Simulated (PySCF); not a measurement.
# C3H5Ga (SMILES C#[C][GaH][CH3]) at HF/STO-3G

What is the vertical ionisation energy of C3H5Ga at HF/STO-3G? 

The results are computed with PySCF 2.14.0.

## (1) The structure to begin with

C3H5Ga has 9 atoms, charge 0, and is taken as a singlet. As SMILES, `C#[C][GaH][CH3]`. The shape is that of a PBE0-D4/def2-TZVP optimisation.

Bond lengths: C1–C2 1.210 Å, C2–Ga3 1.925 Å, Ga3–C4 1.958 Å, C1–H5 1.066 Å, Ga3–H6 1.564 Å, C4–H7 1.093 Å, C4–H8 1.090 Å, C4–H9 1.094 Å. Some angles: C1–C2–Ga3 179.3°, C2–Ga3–C4 117.4°, C2–C1–H5 179.8°, C2–Ga3–H6 117.1°, C4–Ga3–H6 125.5°, Ga3–C4–H7 109.9°, Ga3–C4–H8 112.6°, Ga3–C4–H9 109.4°, H7–C4–H8 109.1°, H7–C4–H9 106.9°.

## (2) The energy at HF/STO-3G

File calc.py:

```python
from pyscf import gto

molecule = gto.M(
    atom='''
C      2.832133     1.543528    -4.041557
C      1.795240     1.408224    -2.008401
Ga     0.130013     1.155001     1.216417
C     -1.957945    -1.837759     1.826231
H      3.748650     1.668817    -5.831884
H      0.552934     3.369571     3.128442
H     -0.853022    -3.547394     1.477955
H     -2.712135    -1.901631     3.741658
H     -3.535678    -1.858546     0.491329
''',
    unit='bohr',
    verbose=3,
    charge=0,
    max_memory=1860,
    basis='sto-3g',
)

mf = molecule.RHF()
mf.conv_tol = 1e-10
mf.kernel()
if not mf.converged:
    mf = mf.newton().run(mf.mo_coeff, mf.mo_occ)

etot = mf.e_tot
print(f'total energy: {etot:.8f} hartree')
```

Run with:

```
$ OMP_NUM_THREADS=1 python calc.py
```

Log:

```text
converged SCF energy = -2015.92607293721
total energy: -2015.92607294 hartree
```

It took 0.8 s on 1 thread of Arm Neoverse V2, shared host; peak memory 0.12 GiB.

## (3) The doublet cation

File calc.py:

```python
from pyscf import gto, scf

mol = gto.M(
    atom=[
    ('C', (1.498700, 0.816800, -2.138700)),
    ('C', (0.950000, 0.745200, -1.062800)),
    ('Ga', (0.068800, 0.611200, 0.643700)),
    ('C', (-1.036100, -0.972500, 0.966400)),
    ('H', (1.983700, 0.883100, -3.086100)),
    ('H', (0.292600, 1.783100, 1.655500)),
    ('H', (-0.451400, -1.877200, 0.782100)),
    ('H', (-1.435200, -1.006300, 1.980000)),
    ('H', (-1.871000, -0.983500, 0.260000)),
],
    verbose=4,
    charge=1,
    spin=1,
    basis='sto-3g',
    max_memory=1860,
)

calc0 = scf.UHF(mol)
calc0.conv_tol = 1e-10
calc0.kernel()
if not calc0.converged:
    calc0 = calc0.newton().run(calc0.mo_coeff, calc0.mo_occ)

energy = calc0.e_tot
print('E = %.10f Eh' % energy)
```

Run with:

```
$ OMP_NUM_THREADS=1 python calc.py
```

Log:

```text
PySCF version 2.14.0

[INPUT] num. atoms = 9
[INPUT] num. electrons = 53
[INPUT] charge = 1
[INPUT] spin (= nelec alpha-beta = 2S) = 1
[INPUT] symmetry False subgroup None
[INPUT] Mole.unit = angstrom
[INPUT] Symbol           X                Y                Z      unit          X                Y                Z       unit  Magmom
[INPUT]  1 C      1.498700000000   0.816800000000  -2.138700000000 AA    2.832132542886   1.543528298545  -4.041557262607 Bohr   0.0
[INPUT]  2 C      0.950000000000   0.745200000000  -1.062800000000 AA    1.795239818337   1.408223908026  -2.008400925188 Bohr   0.0
[INPUT]  3 Ga     0.068800000000   0.611200000000   0.643700000000 AA    0.130013157370   1.155000607334   1.216416706383 Bohr   0.0
[INPUT]  4 C     -1.036100000000  -0.972500000000   0.966400000000 AA   -1.957945237662  -1.837758656140   1.826231326780 Bohr   0.0
[INPUT]  5 H      1.983700000000   0.883100000000  -3.086100000000 AA    3.748649713300   1.668817140603  -5.831883793020 Bohr   0.0
[INPUT]  6 H      0.292600000000   1.783100000000   1.655500000000 AA    0.552933864048   3.369570652712   3.128441599217 Bohr   0.0
[INPUT]  7 H     -0.451400000000  -1.877200000000   0.782100000000 AA   -0.853022372629  -3.547393881034   1.477954802022 Bohr   0.0
[INPUT]  8 H     -1.435200000000  -1.006300000000   1.980000000000 AA   -2.712134933976  -1.901631399150   3.741657726639 Bohr   0.0
[INPUT]  9 H     -1.871000000000  -0.983500000000   0.260000000000 AA   -3.535677579061  -1.858545643510   0.491328792387 Bohr   0.0

nuclear repulsion = 215.078574262163
number of shells = 22
number of NR pGTOs = 114
number of NR cGTOs = 38
basis = sto-3g
ecp = {}

******** <class 'pyscf.scf.uhf.UHF'> ********
method = UHF
initial guess = minao
damping factor = 0
level_shift factor = 0
DIIS = <class 'pyscf.scf.diis.CDIIS'>
diis_start_cycle = 1
diis_space = 8
diis_damp = 0
SCF conv_tol = 1e-10
SCF conv_tol_grad = None
SCF max_cycles = 50
direct_scf = True
direct_scf_tol = 1e-13
number electrons alpha = 27  beta = 26
Set gradient conv threshold to 1e-05
init E= -2013.8618723668
[... the frontier-level lines of each cycle are left out ...]

cycle= 1 E= -2015.44589071765  delta_E= -1.58  |g|= 0.47  |ddm|=  2.6
cycle= 2 E= -2015.34191334195  delta_E= 0.104  |g|= 0.893  |ddm|= 1.65
cycle= 3 E= -2015.72165163648  delta_E= -0.38  |g|= 0.232  |ddm|= 0.775
cycle= 4 E= -2015.77582852602  delta_E= -0.0542  |g|= 0.153  |ddm|= 0.322
cycle= 5 E= -2015.8213565624  delta_E= -0.0455  |g|= 0.0498  |ddm|= 0.449
cycle= 6 E= -2015.82524482194  delta_E= -0.00389  |g|= 0.00973  |ddm|= 0.147
cycle= 7 E= -2015.82541269128  delta_E= -0.000168  |g|= 0.008  |ddm|= 0.0267
cycle= 8 E= -2015.8255748865  delta_E= -0.000162  |g|= 0.00316  |ddm|= 0.0269
cycle= 9 E= -2015.82562416638  delta_E= -4.93e-05  |g|= 0.00227  |ddm|= 0.017
cycle= 10 E= -2015.82564261484  delta_E= -1.84e-05  |g|= 0.00225  |ddm|= 0.00657
[... cycles 11 to 40 left out ...]
cycle= 41 E= -2015.82530176498  delta_E= 1.52e-05  |g|= 0.00126  |ddm|= 0.0162
cycle= 42 E= -2015.82529757734  delta_E= 4.19e-06  |g|= 0.00139  |ddm|= 0.00452
cycle= 43 E= -2015.82531662259  delta_E= -1.9e-05  |g|= 0.00142  |ddm|= 0.0182
cycle= 44 E= -2015.82524592718  delta_E= 7.07e-05  |g|= 0.00122  |ddm|= 0.0717
cycle= 45 E= -2015.8251508266  delta_E= 9.51e-05  |g|= 0.00146  |ddm|= 0.115
cycle= 46 E= -2015.82537669047  delta_E= -0.000226  |g|= 0.00232  |ddm|= 0.23
cycle= 47 E= -2015.82536417254  delta_E= 1.25e-05  |g|= 0.00213  |ddm|= 0.0119
cycle= 48 E= -2015.82535215265  delta_E= 1.2e-05  |g|= 0.00194  |ddm|= 0.0153
cycle= 49 E= -2015.82539378894  delta_E= -4.16e-05  |g|= 0.00236  |ddm|= 0.0324
cycle= 50 E= -2015.82543823796  delta_E= -4.44e-05  |g|= 0.00289  |ddm|= 0.0271
SCF not converged.
SCF energy = -2015.82543823796 after 50 cycles  <S^2> = 0.75355344  2S+1 = 2.0035503

******** <class 'pyscf.soscf.newton_ah.SecondOrderUHF'> ********
method = SecondOrderUHF
initial guess = minao
damping factor = 0
level_shift factor = 0
DIIS = <class 'pyscf.scf.diis.CDIIS'>
diis_start_cycle = 1
diis_space = 8
diis_damp = 0
SCF conv_tol = 1e-10
SCF conv_tol_grad = None
SCF max_cycles = 50
direct_scf = True
direct_scf_tol = 1e-13
number electrons alpha = 27  beta = 26
******** <class 'pyscf.scf.uhf.UHF'> Newton solver flags ********
SCF tol = 1e-10
conv_tol_grad = None
max. SCF cycles = 50
direct_scf = True
direct_scf_tol = 1e-13
max_cycle_inner = 12
max_stepsize = 0.05
ah_start_tol = 1e+09
ah_level_shift = 0
ah_conv_tol = 1e-12
ah_lindep = 1e-14
ah_start_cycle = 1
ah_max_cycle = 40
ah_grad_trust_region = 2.5
kf_interval = 4
kf_trust_region = 5
canonicalization = True
Set conv_tol_grad to 1e-05
Initial guess E= -2015.82543823796  |g|= 0.00289235
macro= 0  E= -2015.82573090681  delta_E= -0.000292669  |g|= 0.00289235  1 KF 5 JK
macro= 1  E= -2015.82087399591  delta_E= 0.00485691  |g|= 0.0132583  2 KF 7 JK
macro= 2  E= -2015.82656733567  delta_E= -0.00569334  |g|= 0.0075352  3 KF 9 JK
macro= 3  E= -2015.82684890944  delta_E= -0.000281574  |g|= 0.00104945  2 KF 11 JK
macro= 4  E= -2015.82696579359  delta_E= -0.000116884  |g|= 0.000691074  4 KF 21 JK
macro= 5  E= -2015.82696583958  delta_E= -4.59854e-08  |g|= 2.96465e-05  2 KF 14 JK
macro= 6  E= -2015.82696585684  delta_E= -1.72658e-08  |g|= 1.18108e-05  2 KF 17 JK
macro= 7  E= -2015.82696585685  delta_E= -3.18323e-12  |g|= 3.48114e-06  1 KF 2 JK
Canonicalize SCF orbitals
macro X = 8  E=-2015.82696585685  |g|= 3.48114e-06  total 18 KF 95 JK
converged SCF energy = -2015.82696585685  <S^2> = 0.92570195  2S+1 = 2.1685958
E = -2015.8269658568 Eh
```

Wall time 1.2 s (1 thread of Arm Neoverse V2, shared host); peak memory 0.12 GiB.

## (4) Results

Level: HF/STO-3G.

| quantity | value |
| --- | --- |
| singlet C3H5Ga: total energy | -2015.92607 Eh |
| singlet C3H5Ga: dipole moment | 0.48 D |
| singlet C3H5Ga: HOMO energy | -7.20 eV |
| singlet C3H5Ga: LUMO energy | 4.44 eV |
| singlet C3H5Ga: HOMO–LUMO gap | 11.64 eV |
| doublet cation: total energy | -2015.82697 Eh |
| doublet cation: HOMO energy (highest over α and β) | -15.29 eV |
| doublet cation: LUMO energy (lowest over α and β) | -4.64 eV |
| doublet cation: ⟨S²⟩ | 0.926 |
| vertical ionisation energy (to the doublet cation), in doubt | 2.697 eV |

**Reading.** The vertical ionisation energy comes to 2.70 eV (62 kcal/mol). −ε(HOMO) before ionisation, 7.20 eV, is 4.50 eV above this ionisation energy. This value lies far from the orbital energy or is too small for a neutral ground state: the hole may sit in another orbital, or the first species is not in its lowest state. In a minimal basis such a difference can be off by several eV, whatever the method. Mulliken charges (singlet C3H5Ga) run from -0.33 on C4 to +0.56 on Ga3; they depend strongly on the basis. ⟨S²⟩ (doublet cation) is 0.93 where a pure doublet has 0.75: the reference is spin-contaminated.
